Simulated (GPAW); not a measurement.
# MoSe (Pm-3m) in GPAW: notebook, part 2 of 2

GPAW 26.7.0. The steps go on from the part before.

**4. Single point, LDA+U**

run.py

```python
from ase import Atoms
from ase.dft.bandgap import bandgap
from ase.io import write
from ase.units import GPa
from gpaw import GPAW, PW

atoms = Atoms(['Mo', 'Se'],
              cell=[[3.50022959, 0.0, 0.0],
                    [0.0, 3.50022959, 0.0],
                    [0.0, 0.0, 3.50022959]],
              scaled_positions=[[0.0, 0.0, 0.0],
                                [0.5, 0.5, 0.5]],
              pbc=True)

calc = GPAW(mode=PW(600),
            xc='LDA',
            kpts={'size': (8, 8, 8), 'gamma': True},
            occupations={'name': 'fermi-dirac', 'width': 0.05},
            setups={'Mo': ':d,6.0'},
            nbands=20,
            convergence={'density': 1e-05, 'energy': 1e-05},
            maxiter=150,
            txt='gpaw.txt')
atoms.calc = calc
energy = atoms.get_potential_energy()
forces = atoms.get_forces()
stress = atoms.get_stress()
calc.write('gs.gpw')
write('result.traj', atoms)
print(f'Energy: {energy:.6f} eV')
print('Forces (eV/A):')
print(forces.round(4))
print('Stress (GPa):', (stress / GPa).round(3))
print('Fermi level:', round(calc.get_fermi_level(), 4), 'eV')
print(f'Gap: {bandgap(calc)[0]:.4f} eV, direct: {bandgap(calc, direct=True)[0]:.4f} eV')
```

Potentials or basis: the program's PAW data sets (release 1.2.1) made for this functional, pw.

On the command line:

```bash
$ OMP_NUM_THREADS=1 python run.py
```

gpaw.txt:

```text
__  _  _
 | _ |_)|_||  |
 |__||  | ||/\| - 26.7.0

Input parameters:
  mode=PW(ecut=600.0),
  convergence={'density': 1e-05, 'energy': 1e-05},
  kpts=MonkhorstPack(size=(8, 8, 8), gamma=True),
  maxiter=150,
  nbands=20,
  occupations=Occupations(name='fermi-dirac', width=0.05),
  setups={'Mo': ':d,6.0'},
  xc=XC(name='LDA')

Diagonalizing LCAO Hamiltonian
Converting LCAO to pw mode
   .--------.
  /|        |
 * |        |
 | |   Se   |
 | .--------.
 |/        /
 Mo-------*

Atoms  # Å, Bohr magnetons
|   | symbol |        x |        y |        z |    initial magnetic moments |
|---|--------|----------|----------|----------|-----------------------------|
| 0 |     Mo | 0.000000 | 0.000000 | 0.000000 | ( 0.0000,  0.0000,  0.0000) |
| 1 |     Se | 1.750115 | 1.750115 | 1.750115 | ( 0.0000,  0.0000,  0.0000) |

Unit cell  # Å
| periodic |        x |        y |        z |  lengths |    angles |
|----------|----------|----------|----------|----------|-----------|
|      yes | 3.500230 | 0.000000 | 0.000000 | 3.500230 | 90.000000 |
|      yes | 0.000000 | 3.500230 | 0.000000 | 3.500230 | 90.000000 |
|      yes | 0.000000 | 0.000000 | 3.500230 | 3.500230 | 90.000000 |

Number of symmetries: 48
Symmetry operations  # r_c * U_cc + t_c -> r_c
|    | kind |            matrix            |
|----|------|------------------------------|
|  0 |  E   |  1, 0, 0,  0, 1, 0,  0, 0, 1 |
|  1 |  σ   |  1, 0, 0,  0, 1, 0,  0, 0,-1 |
|  2 |  σ   |  1, 0, 0,  0, 0, 1,  0, 1, 0 |
|  3 |  C4  |  1, 0, 0,  0, 0, 1,  0,-1, 0 |
|  4 |  C4  |  1, 0, 0,  0, 0,-1,  0, 1, 0 |
|  5 |  σ   |  1, 0, 0,  0, 0,-1,  0,-1, 0 |
|  6 |  σ   |  1, 0, 0,  0,-1, 0,  0, 0, 1 |
|  7 |  C2  |  1, 0, 0,  0,-1, 0,  0, 0,-1 |
|  8 |  σ   |  0, 1, 0,  1, 0, 0,  0, 0, 1 |
|  9 |  C2  |  0, 1, 0,  1, 0, 0,  0, 0,-1 |
| 10 |  C3  |  0, 1, 0,  0, 0, 1,  1, 0, 0 |
| 11 |  S6  |  0, 1, 0,  0, 0, 1, -1, 0, 0 |
| 12 |  S6  |  0, 1, 0,  0, 0,-1,  1, 0, 0 |
| 13 |  C3  |  0, 1, 0,  0, 0,-1, -1, 0, 0 |
| 14 |  C4  |  0, 1, 0, -1, 0, 0,  0, 0, 1 |
| 15 |  S4  |  0, 1, 0, -1, 0, 0,  0, 0,-1 |
| 16 |  C3  |  0, 0, 1,  1, 0, 0,  0, 1, 0 |
| 17 |  S6  |  0, 0, 1,  1, 0, 0,  0,-1, 0 |
| 18 |  σ   |  0, 0, 1,  0, 1, 0,  1, 0, 0 |
| 19 |  C4  |  0, 0, 1,  0, 1, 0, -1, 0, 0 |
| 20 |  C2  |  0, 0, 1,  0,-1, 0,  1, 0, 0 |
| 21 |  S4  |  0, 0, 1,  0,-1, 0, -1, 0, 0 |
| 22 |  S6  |  0, 0, 1, -1, 0, 0,  0, 1, 0 |
| 23 |  C3  |  0, 0, 1, -1, 0, 0,  0,-1, 0 |
| 24 |  S6  |  0, 0,-1,  1, 0, 0,  0, 1, 0 |
| 25 |  C3  |  0, 0,-1,  1, 0, 0,  0,-1, 0 |
| 26 |  C4  |  0, 0,-1,  0, 1, 0,  1, 0, 0 |
| 27 |  σ   |  0, 0,-1,  0, 1, 0, -1, 0, 0 |
| 28 |  S4  |  0, 0,-1,  0,-1, 0,  1, 0, 0 |
| 29 |  C2  |  0, 0,-1,  0,-1, 0, -1, 0, 0 |
| 30 |  C3  |  0, 0,-1, -1, 0, 0,  0, 1, 0 |
| 31 |  S6  |  0, 0,-1, -1, 0, 0,  0,-1, 0 |
| 32 |  C4  |  0,-1, 0,  1, 0, 0,  0, 0, 1 |
| 33 |  S4  |  0,-1, 0,  1, 0, 0,  0, 0,-1 |
| 34 |  S6  |  0,-1, 0,  0, 0, 1,  1, 0, 0 |
| 35 |  C3  |  0,-1, 0,  0, 0, 1, -1, 0, 0 |
| 36 |  C3  |  0,-1, 0,  0, 0,-1,  1, 0, 0 |
| 37 |  S6  |  0,-1, 0,  0, 0,-1, -1, 0, 0 |
| 38 |  σ   |  0,-1, 0, -1, 0, 0,  0, 0, 1 |
| 39 |  C2  |  0,-1, 0, -1, 0, 0,  0, 0,-1 |
| 40 |  σ   | -1, 0, 0,  0, 1, 0,  0, 0, 1 |
| 41 |  C2  | -1, 0, 0,  0, 1, 0,  0, 0,-1 |
| 42 |  C2  | -1, 0, 0,  0, 0, 1,  0, 1, 0 |
| 43 |  S4  | -1, 0, 0,  0, 0, 1,  0,-1, 0 |
| 44 |  S4  | -1, 0, 0,  0, 0,-1,  0, 1, 0 |
| 45 |  C2  | -1, 0, 0,  0, 0,-1,  0,-1, 0 |
| 46 |  C2  | -1, 0, 0,  0,-1, 0,  0, 0, 1 |
| 47 |  i   | -1, 0, 0,  0,-1, 0,  0, 0,-1 |

BZ-sampling:
  Number of BZ points: 512
  Number of IBZ points: 35

  Monkhorst-Pack size: [8, 8, 8]
  Monkhorst-Pack shift: [0.0625, 0.0625, 0.0625]

K-points  # in reciprocal-cell coordinates
|     |                                coordinates |     weight |
|-----|--------------------------------------------|------------|
|   0 | (  0.00000000,   0.00000000,   0.00000000) | 0.00195312 |
|   1 | (  0.12500000,   0.00000000,   0.00000000) | 0.01171875 |
|   2 | (  0.12500000,   0.12500000,   0.00000000) | 0.02343750 |
|   3 | (  0.12500000,   0.12500000,   0.12500000) | 0.01562500 |
|   4 | (  0.25000000,   0.00000000,   0.00000000) | 0.01171875 |
|   5 | (  0.25000000,   0.12500000,   0.00000000) | 0.04687500 |
|   6 | (  0.25000000,   0.12500000,   0.12500000) | 0.04687500 |
|   7 | (  0.25000000,   0.25000000,   0.00000000) | 0.02343750 |
|   8 | (  0.25000000,   0.25000000,   0.12500000) | 0.04687500 |
|   9 | (  0.25000000,   0.25000000,   0.25000000) | 0.01562500 |
| ... |                                            |            |
|  34 | (  0.50000000,   0.50000000,   0.50000000) | 0.00195312 |

Plane wave coefficients: 1472
Cutoff: 600.0 eV

Spin-components: 1 (collinear spins)
Bands:           20
Projectors:      11
Spin-degeneracy: 2
Datatype:        complex128

Parallelization:
  kpt:    1
  domain: 1
  band:   1

Density:
  Valence electrons: 20.0
  Components: 1
  Grid points: [20 20 20]
  Charge: 0.0  # |e|

Potential:
  Grid points: [20 20 20]

species:
  Mo:
    name:    Molybdenum
    Z:       42.0
    valence: 14
    core:    28
    charge:  0.0  # [|e|]
    Hubbard: {U: 6.0,  # eV
              l: 2,
              scale: True}
    compensation charges:
      type: gauss
      rc: 0.38  # [Å]
      lmax: 2
    cutoffs:
      filter: 2.16  # [Å]
      core: 1.42  # [Å]
    projectors
    | kind |    occ | energy [eV] | rcut [Å] |
    |------|--------|-------------|----------|
    |   4s |  2.000 |     -64.384 |    1.238 |
    |   5s |  1.000 |      -4.319 |    1.238 |
    |   4p |  6.000 |     -38.595 |    1.296 |
    |   5p |  0.000 |      -1.161 |    1.296 |
    |   4d |  5.000 |      -3.933 |    1.296 |
    |    d |        |      23.278 |    1.296 |

    Using partial waves for Mo as LCAO basis

  Se:
    name:    Selenium
    Z:       34.0
    valence: 6
    core:    28
    charge:  0.0  # [|e|]
    compensation charges:
      type: gauss
      rc: 0.27  # [Å]
      lmax: 2
    cutoffs:
      filter: 1.77  # [Å]
      core: 2.67  # [Å]
    projectors
    | kind |    occ | energy [eV] | rcut [Å] |
    |------|--------|-------------|----------|
    |   4s |  2.000 |     -17.472 |    0.847 |
    |   4p |  4.000 |      -6.656 |    1.005 |
    |    s |        |       9.739 |    0.847 |
    |    p |        |      20.555 |    1.005 |
    |    d |        |       0.000 |    0.847 |

    Using partial waves for Se as LCAO basis

Reference energy: -176036.986678  # eV

eigensolver:
  PPCG
  Converge bands: occupied
  niter=2

density mixing:
  MSR1-Mixer
  Pratt-step length: 0.05
  Maximum mixing coefficient: 0.75
  Old densities: 10
  SVD Regularization: 0.005
  Good broyden scale: 1.0
  Trust region scale: 1.0
  Backstep threshold: 4.0
  History deletion threshold: 6.0
  Fourier metric: weight=20.0, sigma=0.015

occupation numbers:
  Fermi-Dirac:
    width: 0.0500  # eV

poisson solver:
  ecut: 4800.0  # eV

xc functional:
  name: None

convergence criteria:
- Maximum integral of absolute [dens]ity change: 1e-05 electrons / valence electron
- Maximum [total energy] change in last 3 cyles: 1e-05 eV / valence electron
- Maximum integral of absolute [eigenst]ate change: 4e-08 eV^2 / valence electron
maximum number of iterations: 150

SCF iterations
|iter     | |      energy | eigst |  dens |
|---------|-|-------------|-------|-------|
|iter:   1| |   -8.141052 | +0.15 |       |
|iter:   2| |   -7.901019 | -1.98 | -1.06 |
|iter:   3| |   -7.435982 | -1.41 | -1.13 |
|iter:   4| |   -7.539363 | -2.75 | -1.68 |
|iter:   5| |   -8.008896 | -2.69 | -1.78 |
|iter:   6| |   -9.023350 | -2.82 | -1.56 |
|iter:   7| |  -10.654842 | -2.03 | -1.45 |
|iter:   8| |  -10.606323 | -3.51 | -1.66 |
|iter:   9| |  -11.489194 | -1.93 | -1.66 |
|iter:  10| |  -11.456693 | -3.24 | -2.47 |
|iter:  11| |  -11.486933 | -3.63 | -2.31 |
|iter:  12| |  -11.491261 | -4.35 | -2.84 |
|iter:  13| |  -11.491408 | -5.18 | -3.48 |
|iter:  14| |  -11.491481 | -6.05 | -3.60 |
|iter:  15| |  -11.491483c| -7.21 | -4.45 |
|iter:  16| |  -11.491483c| -8.58c| -4.97 |
|iter:  17| |  -11.491483c| -9.69c| -6.09c|

Converged in 17 steps
Energy contributions relative to reference atoms: (reference = -176036.986678)

Energy contributions:
  Kinetic:           5.706380
  Coulomb:          -4.347395
  Zero:             -0.844697
  External:          0.000000
  Xc:              -12.005769
  Entropy:          -0.000000
  Spinorbit:         0.000000
  ----------------------------
  Free energy:     -11.491483
  Extrapolated:    -11.491483

dipole moment: (-12.830069, -12.830069, -12.830069)  # |e|*Ang

Fermi level: 8.563
Eigenvalues  # (at kpt = [0.000, 0.000, 0.000])
| band index |      eig [eV] | occ [0-2] |
|------------|---------------|-----------|
|          0 |       -52.202 |     2.000 |
|        ... |               |           |
|          2 |       -26.403 |     2.000 |
|          3 |       -26.403 |     2.000 |
|          4 |        -5.799 |     2.000 |
|          5 |         2.936 |     2.000 |
|          6 |         2.936 |     2.000 |
|          7 |         6.922 |     2.000 |
|          8 |         6.922 |     2.000 |
|          9 |         6.922 |     2.000 |
|         10 |         9.020 |     0.000 |
|         11 |        11.605 |     0.000 |
|         12 |        11.605 |     0.000 |
|         13 |        11.605 |     0.000 |
|         14 |        15.761 |     0.000 |
|         15 |        15.761 |     0.000 |
|         16 |        22.036 |     0.000 |
|         17 |        22.036 |     0.000 |
|        ... |               |           |
|         19 |        23.326 |     0.000 |

Gap: 0.970 eV
Transition (v -> c):
  (s=0, k=30, n=9, [0.50, 0.50, 0.00]) -> (s=0, k=0, n=10, [0.00, 0.00, 0.00])
Direct/indirect transitions are different
Direct gap: 2.098 eV
Transition at: (s=0, k=0, n=9, [0.00, 0.00, 0.00])

Forces  # eV/Ang
|        x |        y |        z |
|----------|----------|----------|
| -0.00000 | -0.00000 | -0.00000 |  # Mo   0
| -0.00000 | -0.00000 | -0.00000 |  # Se   1

Stress tensor  # eV/Ang^3
|        x |        y |        z |
|----------|----------|----------|
| 0.064051 | 0.000000 | 0.000000 |
| 0.000000 | 0.064051 | 0.000000 |
| 0.000000 | 0.000000 | 0.064051 |

# Writing to gs.gpw (mode='')
```

What came out:

```
Free energy            : -11.4915 eV
Pressure               : -10.3 GPa
Band gap on the k mesh : 0.97 eV, indirect (least direct gap 2.10 eV)
```

A k mesh can miss the band edges.

**5. Single point, LDA+U**

run.py: that of step 4 with these lines changed.

```diff
@@ -18,3 +18,3 @@
             occupations={'name': 'fermi-dirac', 'width': 0.05},
-            setups={'Mo': ':d,6.0'},
+            setups={'Mo': ':d,8.0'},
             nbands=20,
```

On the command line:

```bash
$ OMP_NUM_THREADS=1 python run.py
```

Results (log left out):

```yaml
Free_energy: -11.8326 eV
Pressure: -6.3 GPa
Band_gap_on_the_k_mesh: 0.92 eV, indirect (least direct gap 1.79 eV)
```

Levels at points of the mesh, in eV from the valence-band top:
| k point | band 7 | band 8 | band 9 | band 10 | band 11 | band 12 | band 13 | band 14 |
| --- | --- | --- | --- | --- | --- | --- | --- | --- |
| (0.00, 0.00, 0.00) | -6.81 | -1.14 | -1.14 | -1.14 | 0.92 | 4.60 | 4.60 | 4.60 |
| (0.50, 0.00, 0.00) | -6.61 | -3.80 | -1.28 | -1.28 | 4.16 | 4.95 | 5.90 | 5.90 |
| (0.50, 0.50, 0.00) | -4.76 | -4.35 | -4.35 | 0.00 | 1.79 | 2.97 | 3.05 | 3.05 |
| (0.50, 0.50, 0.50) | -4.73 | -4.28 | -4.28 | -4.28 | 2.82 | 2.82 | 2.82 | 6.57 |

**6. Summary**

```tsv
U	gap on the mesh (eV)	pressure (GPa)
Mo d U = 2 eV	none	-31.7
Mo d U = 5 eV	1.01	-12.5
Mo d U = 6 eV	0.97	-10.3
Mo d U = 8 eV	0.92	-6.3
```

Alike in all rows: task single point; level LDA+U; potentials or basis the program's PAW data sets (release 1.2.1) made for this functional, pw; no spin polarisation; cell as given; k mesh 8 × 8 × 8; cutoff (eV) 600; smearing fermi-dirac 0.05 eV.

On the cell as given the gap runs from zero (LDA+U) to 1.01 eV (LDA+U).

Caveats: the pressure on the cell as given is tens of GPa (some runs); U without spin polarisation on a metal has little footing (some runs).

Total energies depend on the potentials used, so only differences within one code and one set of settings carry meaning.
